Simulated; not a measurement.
# Ti2Sn: the cost of one run

Program: an electronic-structure code. Level of theory: DFT PBE, scalar-relativistic, plane waves, PAW. These are calculated values, not measurements.

## 1. The starting structure

Symmetry: P-62m, No. 189, hexagonal system. Conventional cell: a = 6.654 Å, b = 6.654 Å, c = 3.891 Å, α = 90.00°, β = 90.00°, γ = 120.00°. Ti (site symmetry m2m) has 4 Sn at 2.51 to 2.59 Å as nearest neighbours. Around Ti (site symmetry m2m) lie 5 Sn at 2.73 to 2.80 Å and 6 Ti at 2.95 to 3.08 Å. Sn (site symmetry -6) is surrounded by 9 Ti at 2.51 to 2.80 Å. Sn (site symmetry -62m) is surrounded by 9 Ti at 2.59 to 2.73 Å.

As a file:

```xyz
9
Lattice="6.6536 0.0000 0.0000 -3.3268 5.7622 0.0000 0.0000 0.0000 3.8912" Properties=species:S:1:pos:R:3 pbc="T T T"
Ti    1.7034    0.0000    0.0000
Ti    2.4751    4.2870    0.0000
Ti   -0.8517    1.4752    0.0000
Ti    3.9190    0.0000    1.9456
Ti    1.3673    2.3682    1.9456
Ti   -1.9595    3.3940    1.9456
Sn    0.0000    3.8415    0.0000
Sn    3.3268    1.9207    0.0000
Sn    0.0000    0.0000    1.9456
```

(A quick probe on a coarse mesh, which set the mesh and smearing, is not shown.)

## 3. Coarse relaxation

File input.yaml:

```yaml
crystal:
  lattice:
    - [6.6536132332, 0.0, 0.0]
    - [-3.3268066166, 5.7621980869, 0.0]
    - [0.0, 0.0, 3.8911810226]
  atoms:
    - { symbol: Ti, position: [0.256005, 0.0, 0.0] }
    - { symbol: Ti, position: [0.743995, 0.743995, 0.0] }
    - { symbol: Ti, position: [0.0, 0.256005, 0.0] }
    - { symbol: Ti, position: [0.589005, 0.0, 0.5] }
    - { symbol: Ti, position: [0.410995, 0.410995, 0.5] }
    - { symbol: Ti, position: [0.0, 0.589005, 0.5] }
    - { symbol: Sn, position: [0.3333333333, 0.6666666667, 0.0] }
    - { symbol: Sn, position: [0.6666666667, 0.3333333333, 0.0] }
    - { symbol: Sn, position: [0.0, 0.0, 0.5] }
basis:
  ecutwfc: 420
kpoints:
  mp_grid: { grid: [3, 3, 4] }
hamiltonian:
  xc: pbe
scf:
  occupations: { method: gaussian, width: 0.1 }
  lower_state_search: "off"
output:
  forces: true
  stress: true
  eigenvalues: true
relax:
  adjacent_minimum: "off"
  f_tol: 0.04
  max_steps: 70
  cell: { stress_tol: 0.4 }
```

Started as:

```sh
$ dft run input.yaml --threads 1 --pin off --max-ram 2560MiB --backend cpu --events-out ev --progress --plain --runs-dir out
```

What time and memory should one allow on 1 thread of Arm Neoverse V1, shared host?

About 1.9 min, with a peak of 0.42 GiB.
